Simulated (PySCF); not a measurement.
# C₄H₁₂Sn: NMR shieldings, part 2 of 2

PySCF 2.14.0. Atoms count from 0.

### Step 4. NMR shieldings: PBE0/pcJ-1 Sn:dyall-v2z, spin–orbit

Job settings and geometry (Å):

```
{"job": {"xc": "PBE0", "basis": {"default": "pcJ-1", "Sn": "dyall-v2z"}, "rel": "so", "snso": false, "kind": "hnmr"}, "charge": 0, "multiplicity": 1}
Sn    -0.001776     0.000155     0.000066
C      0.000192    -0.015844     2.156832
H     -1.027513     0.052796     2.542293
H      0.576768     0.836247     2.545483
H      0.453215    -0.944798     2.532776
C      2.031664     0.004434    -0.717897
H      2.051741    -0.092468    -1.813214
H      2.593647    -0.834775    -0.282636
H      2.534599     0.942474    -0.440994
C     -1.016154     1.767891    -0.706340
H     -0.921925     1.852778    -1.798781
H     -0.581703     2.667811    -0.247102
H     -2.084743     1.725665    -0.449900
C     -1.016936    -1.756395    -0.732538
H     -2.018444    -1.835414    -0.285134
H     -0.447528    -2.661948    -0.476994
H     -1.125107    -1.708589    -1.825930
```

Level: PBE0/pcJ-1 Sn:dyall-v2z GIAO NMR shielding, X2C with spin-orbit coupling, one-electron part alone, Gaussian nuclei, gas phase.

The program printed:

```text
spin-free SCF
coarse grid: 58416 points
cycle   1  E = -6335.6834189676  dE = -3.637e-01  |g| = 5.785e-01  |ddm| = 3.157e+00
cycle   2  E = -6335.6597292355  dE =  2.369e-02  |g| = 6.403e-01  |ddm| = 9.247e-01
cycle   3  E = -6335.7644443203  dE = -1.047e-01  |g| = 4.515e-02  |ddm| = 5.104e-01
cycle   4  E = -6335.7645532033  dE = -1.089e-04  |g| = 3.245e-02  |ddm| = 4.245e-02
cycle   5  E = -6335.7646328433  dE = -7.964e-05  |g| = 6.215e-04  |ddm| = 1.761e-02
cycle   6  E = -6335.7646329415  dE = -9.820e-08  |g| = 2.644e-04  |ddm| = 1.190e-03
final grid: 123344 points
cycle   7  E = -6335.7652805196  dE = -2.807e-06  |g| = 2.981e-03  |ddm| = 1.212e-03
cycle   8  E = -6335.7652805164  dE =  3.201e-09  |g| = 4.175e-04  |ddm| = 5.359e-04
cycle   9  E = -6335.7652805134  dE =  2.961e-09  |g| = 4.820e-04  |ddm| = 5.587e-04
cycle  10  E = -6335.7652805316  dE = -1.822e-08  |g| = 1.418e-05  |ddm| = 2.731e-04
cycle  11  E = -6335.7652805317  dE = -3.911e-11  |g| = 3.272e-06  |ddm| = 1.545e-05
converged SCF energy = -6335.7652805317
two-component SCF
cycle   1  E = -6335.0600374339  dE = -6.335e+03  |FDS-SDF| = 1.017e+02
cycle   2  E = -6336.6782303304  dE = -1.618e+00  |FDS-SDF| = 3.412e-01
cycle   3  E = -6336.6787605956  dE = -5.303e-04  |FDS-SDF| = 1.206e-02
cycle   4  E = -6336.6787661855  dE = -5.590e-06  |FDS-SDF| = 7.091e-03
cycle   5  E = -6336.6787680477  dE = -1.862e-06  |FDS-SDF| = 1.481e-03
cycle   6  E = -6336.6787682484  dE = -2.007e-07  |FDS-SDF| = 3.156e-04
cycle   7  E = -6336.6787682658  dE = -1.734e-08  |FDS-SDF| = 6.286e-05
converged, E = -6336.6787682658

Field gradients (au) and densities at the nuclei (bohr^-3)
atom        Vxx        Vyy        Vzz        centre      nuclear mean
  0 Sn     0.0004     0.0005    -0.0009     188491.644     183411.618
  1 C      0.0051     0.0052    -0.0103        125.723        125.721
  2 H     -0.1439    -0.1503     0.2943          0.466          0.466
  3 H     -0.1439    -0.1503     0.2942          0.466          0.466
  4 H     -0.1439    -0.1503     0.2942          0.466          0.466
  5 C      0.0053     0.0054    -0.0106        125.723        125.721
  6 H     -0.1439    -0.1503     0.2942          0.466          0.466
  7 H     -0.1439    -0.1503     0.2942          0.466          0.466
  8 H     -0.1439    -0.1503     0.2942          0.466          0.466
  9 C      0.0049     0.0050    -0.0099        125.723        125.721
 10 H     -0.1439    -0.1503     0.2942          0.466          0.466
 11 H     -0.1439    -0.1503     0.2942          0.466          0.466
 12 H     -0.1439    -0.1504     0.2943          0.466          0.466
 13 C      0.0050     0.0050    -0.0100        125.723        125.721
 14 H     -0.1439    -0.1504     0.2943          0.466          0.466
 15 H     -0.1439    -0.1503     0.2942          0.466          0.466
 16 H     -0.1439    -0.1503     0.2942          0.466          0.466
without picture change
  0 Sn                          -0.0009                    399740.019

Core orbital energies (eV)
atom   shell        mean    spread
  0 Sn 1s       -29053.462   0.000
  0 Sn 2s        -4408.654   0.000
  0 Sn 3s         -860.227   0.000
  0 Sn 4s         -139.599   0.000
  0 Sn 5s          -16.381   0.000
  0 Sn 2p1/2     -4121.556   0.000
  0 Sn 2p3/2     -3881.503   0.000
  0 Sn 3p1/2      -741.900   0.000
  0 Sn 3p3/2      -697.581   0.000
  0 Sn 4p1/2       -99.551   0.000
  0 Sn 4p3/2       -91.550   0.000
  0 Sn 3d3/2      -488.735   0.000
  0 Sn 3d5/2      -477.929   0.000
  0 Sn 4d3/2       -28.492   0.000
  0 Sn 4d5/2       -27.162   0.080

Shielding tensors (ppm)
atom      isotropic    diamagn.    paramagn.     s11        s22        s33       span
  0 Sn     3393.88     4737.99    -1344.11    3393.11    3394.15    3394.39       1.27
  1 C       195.29      251.24      -55.95     194.44     194.56     196.86       2.42
  2 H        31.25       30.57        0.67      24.93      28.20      40.60      15.67
  3 H        31.25       30.58        0.67      24.93      28.21      40.60      15.67
  4 H        31.25       30.58        0.67      24.93      28.21      40.60      15.67
  5 C       195.32      251.24      -55.92     194.37     194.69     196.91       2.54
  6 H        31.25       30.58        0.67      24.92      28.22      40.60      15.68
  7 H        31.25       30.58        0.67      24.93      28.22      40.61      15.68
  8 H        31.24       30.58        0.67      24.92      28.22      40.60      15.68
  9 C       195.33      251.25      -55.91     194.38     194.69     196.93       2.54
 10 H        31.25       30.58        0.67      24.91      28.23      40.60      15.68
 11 H        31.25       30.58        0.67      24.91      28.23      40.60      15.69
 12 H        31.24       30.57        0.67      24.91      28.22      40.60      15.69
 13 C       195.33      251.25      -55.92     194.41     194.66     196.92       2.51
 14 H        31.25       30.57        0.68      24.92      28.22      40.61      15.70
 15 H        31.24       30.58        0.67      24.91      28.23      40.59      15.68
 16 H        31.24       30.57        0.67      24.92      28.22      40.59      15.68
```

It took 2.9 min on 1 thread of AMD EPYC 9R45, shared host; peak memory 2.1 GiB.

Key values:

```csv
quantity,value
energy from spin-orbit coupling,-0.9135 Eh
```

### Step 5. NMR shieldings: PBE0/pcJ-1 Sn:dyall-v2z, spin-free

Settings changed since step 4:

```diff
@@ -1,2 +1,2 @@
-{"job": {"xc": "PBE0", "basis": {"default": "pcJ-1", "Sn": "dyall-v2z"}, "rel": "so", "snso": false, "kind": "hnmr"}, "charge": 0, "multiplicity": 1}
+{"job": {"xc": "PBE0", "basis": {"default": "pcJ-1", "Sn": "dyall-v2z"}, "rel": "sf", "kind": "hnmr"}, "charge": 0, "multiplicity": 1}
 Sn    -0.001776     0.000155     0.000066
```

With the program's defaults for keys left out, this is: PBE0/pcJ-1 Sn:dyall-v2z GIAO NMR shielding, spin-free X2C, Gaussian nuclei, gas phase.

The program printed:

```text
spin-free SCF
coarse grid: 58416 points
cycle   1  E = -6335.6834189676  dE = -3.637e-01  |g| = 5.785e-01  |ddm| = 3.157e+00
cycle   2  E = -6335.6597292355  dE =  2.369e-02  |g| = 6.403e-01  |ddm| = 9.247e-01
cycle   3  E = -6335.7644443203  dE = -1.047e-01  |g| = 4.515e-02  |ddm| = 5.104e-01
cycle   4  E = -6335.7645532033  dE = -1.089e-04  |g| = 3.245e-02  |ddm| = 4.245e-02
cycle   5  E = -6335.7646328433  dE = -7.964e-05  |g| = 6.215e-04  |ddm| = 1.761e-02
cycle   6  E = -6335.7646329415  dE = -9.820e-08  |g| = 2.644e-04  |ddm| = 1.190e-03
final grid: 123344 points
cycle   7  E = -6335.7652805196  dE = -2.807e-06  |g| = 2.981e-03  |ddm| = 1.212e-03
cycle   8  E = -6335.7652805164  dE =  3.201e-09  |g| = 4.175e-04  |ddm| = 5.359e-04
cycle   9  E = -6335.7652805134  dE =  2.961e-09  |g| = 4.820e-04  |ddm| = 5.587e-04
cycle  10  E = -6335.7652805316  dE = -1.822e-08  |g| = 1.418e-05  |ddm| = 2.731e-04
cycle  11  E = -6335.7652805317  dE = -3.911e-11  |g| = 3.272e-06  |ddm| = 1.545e-05
converged SCF energy = -6335.7652805317
check of the scalar solution
cycle   1  E = -6335.7652805316  dE = -6.336e+03  |FDS-SDF| = 3.272e-06
cycle   2  E = -6335.7652805317  dE = -6.366e-12  |FDS-SDF| = 3.839e-06
converged, E = -6335.7652805317

Field gradients (au) and densities at the nuclei (bohr^-3)
atom        Vxx        Vyy        Vzz        centre      nuclear mean
  0 Sn     0.0004     0.0005    -0.0009     188373.791     183293.658
  1 C      0.0054     0.0055    -0.0108        125.723        125.721
  2 H     -0.1439    -0.1504     0.2943          0.466          0.466
  3 H     -0.1439    -0.1503     0.2942          0.466          0.466
  4 H     -0.1439    -0.1503     0.2942          0.466          0.466
  5 C      0.0056     0.0057    -0.0112        125.723        125.721
  6 H     -0.1439    -0.1503     0.2942          0.466          0.466
  7 H     -0.1439    -0.1503     0.2942          0.466          0.466
  8 H     -0.1439    -0.1503     0.2942          0.466          0.466
  9 C      0.0052     0.0053    -0.0105        125.723        125.721
 10 H     -0.1439    -0.1503     0.2942          0.466          0.466
 11 H     -0.1439    -0.1503     0.2942          0.466          0.466
 12 H     -0.1439    -0.1504     0.2943          0.466          0.466
 13 C      0.0053     0.0053    -0.0106        125.723        125.721
 14 H     -0.1439    -0.1504     0.2943          0.466          0.466
 15 H     -0.1439    -0.1503     0.2942          0.466          0.466
 16 H     -0.1439    -0.1503     0.2942          0.466          0.466
without picture change
  0 Sn                          -0.0009                    399753.655

Core orbital energies (eV)
atom   shell        mean    spread
  0 Sn 1s       -29054.904   0.000
  0 Sn 2s        -4408.979   0.000
  0 Sn 3s         -860.316   0.000
  0 Sn 4s         -139.619   0.000
  0 Sn 5s          -16.383   0.000
  0 Sn 2p        -3958.523   0.000
  0 Sn 3p         -711.841   0.000
  0 Sn 4p          -94.119   0.000
  0 Sn 3d         -482.276   0.000
  0 Sn 4d          -27.697   0.124

Shielding tensors (ppm)
atom      isotropic    diamagn.    paramagn.     s11        s22        s33       span
  0 Sn     2563.64     5140.91    -2577.27    2562.86    2563.91    2564.16       1.30
  1 C       192.52      252.14      -59.62     190.64     190.75     196.18       5.53
  2 H        31.42       30.57        0.85      25.32      28.33      40.61      15.29
  3 H        31.42       30.58        0.85      25.33      28.34      40.61      15.29
  4 H        31.42       30.58        0.85      25.32      28.34      40.61      15.28
  5 C       192.56      252.14      -59.58     190.56     190.89     196.23       5.67
  6 H        31.42       30.58        0.84      25.32      28.34      40.61      15.29
  7 H        31.43       30.58        0.85      25.32      28.34      40.62      15.30
  8 H        31.42       30.58        0.84      25.31      28.34      40.61      15.29
  9 C       192.57      252.15      -59.57     190.58     190.89     196.25       5.68
 10 H        31.42       30.57        0.85      25.31      28.35      40.61      15.29
 11 H        31.43       30.58        0.85      25.31      28.35      40.61      15.30
 12 H        31.42       30.57        0.85      25.30      28.34      40.60      15.30
 13 C       192.57      252.15      -59.58     190.60     190.86     196.24       5.64
 14 H        31.42       30.57        0.85      25.31      28.34      40.62      15.31
 15 H        31.42       30.57        0.85      25.31      28.35      40.60      15.29
 16 H        31.42       30.57        0.85      25.31      28.34      40.60      15.29
```

Run time: 67 s. Hardware: 1 thread of AMD EPYC 9R45, shared host; peak memory 1.7 GiB.

### Step 6. Shieldings side by side

```csv
run,Sn0,C9,C1,C13,C5,H3,H15,time
"step 3, PBE0/pcJ-1 Sn:dyall-v2z, spin–orbit",3394.9,195.4,195.3,195.4,195.4,31.3,31.3,3.1 min
"step 4, PBE0/pcJ-1 Sn:dyall-v2z, spin–orbit (one-electron part alone)",3393.9,195.3,195.3,195.3,195.3,31.2,31.2,2.9 min
"step 5, PBE0/pcJ-1 Sn:dyall-v2z, spin-free",2563.6,192.6,192.5,192.6,192.6,31.4,31.4,67 s
```

### Step 7. Results

The summary covers parts 1 to 2.

```
                                                                                               quantity                                                    value
                                                                                            point group                                                        T
                                                                   rotational constants (main isotopes)                                     2.41, 2.41, 2.41 GHz
                          energy from spin-orbit coupling (step 3, PBE0/pcJ-1 Sn:dyall-v2z, spin–orbit)                                               -0.8362 Eh
                                               shieldings (step 3, PBE0/pcJ-1 Sn:dyall-v2z, spin–orbit)  Sn0 3394.9, C1 195.3, C5 195.4, C9 195.4, C13 195.4 ppm
                                                                  surface potential, least and greatest                                       -0.38 V and 0.84 V
energy from spin-orbit coupling (step 4, PBE0/pcJ-1 Sn:dyall-v2z, spin–orbit (one-electron part alone))                                               -0.9135 Eh
                     shieldings (step 4, PBE0/pcJ-1 Sn:dyall-v2z, spin–orbit (one-electron part alone))  Sn0 3393.9, C1 195.3, C5 195.3, C9 195.3, C13 195.3 ppm
                                                shieldings (step 5, PBE0/pcJ-1 Sn:dyall-v2z, spin-free)  Sn0 2563.6, C1 192.5, C5 192.6, C9 192.6, C13 192.6 ppm
```

In words: Over 4 steps the energy fell by 0.092 eV; of the close pairs, Sn0–C13 changed most, 2.195 to 2.157 Å. No frequency check was run at this level, so the end point may be a saddle. Sn0 moves most between the runs, by 831 ppm; the labels say what changes from run to run.
